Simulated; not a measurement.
# ThN (PbO type): a single-point run

Aim: a sound single-point run of ThN (PbO type). The structure is shown as the input types it.

Computed with an electronic-structure code (DFT PBEsol, scalar-relativistic, plane waves, PAW, unless a step's input says otherwise).

## Step 1: The starting structure

The structure is tetragonal, space group P4/nmm (No. 129). Conventional cell: a = 4.113 Å, b = 4.113 Å, c = 5.882 Å, α = 90.00°, β = 90.00°, γ = 90.00°. Th (site symmetry 4mm) is surrounded by 4 N at 2.33 Å. Around N (site symmetry -4m2) lie 4 Th at 2.33 Å.

Coordinates:

```xyz
4
Lattice="4.1127 0.0000 0.0000 0.0000 4.1127 0.0000 0.0000 0.0000 5.8818" Properties=species:S:1:pos:R:3 pbc="T T T"
Th    2.0563    0.0000    1.0980
Th    0.0000    2.0563    4.7839
N     0.0000    0.0000    0.0000
N     2.0563    2.0563    0.0000
```

## Step 2: Input and run

File input.yaml:

```yaml
crystal:
  lattice:
    - [4.1126548891, 0.0, 0.0]
    - [0.0, 4.1126548891, 0.0]
    - [0.0, 0.0, 5.8818408767]
  atoms:
    - { symbol: Th, position: [0.5, 0.0, 0.1866709051] }
    - { symbol: Th, position: [0.0, 0.5, 0.8133290949] }
    - { symbol: "N", position: [0.0, 0.0, 0.0] }
    - { symbol: "N", position: [0.5, 0.5, 0.0] }
basis:
  ecutwfc: 420
  ecutrho_ratio: 0
kpoints:
  mp_grid: { grid: [8, 8, 6] }
hamiltonian:
  xc: pbesol
scf:
  occupations: { method: gaussian, width: 0.05 }
  max_iter: 75
output:
  forces: true
  stress: true
```

Started as:

```
> dft run input.yaml --threads 4 --pin off --max-ram 4096MiB --backend cpu --events-out ev --progress --plain --runs-dir out
```

What happens when this is run?

Nothing was computed: the input was turned down at the start. It says: «invalid value for `basis.ecutrho_ratio`: must be in [1, 1024]; got 0»

The suspect setting: basis.ecutrho_ratio is 0. The number typed is not permitted for that setting.

The cure: set basis.ecutrho_ratio to 4.

Timing: the run behind this (4 atoms in its input) lasted 0.14 s of wall time on 4 threads of Arm Neoverse V1. The host was shared with other jobs. The program was a development build.
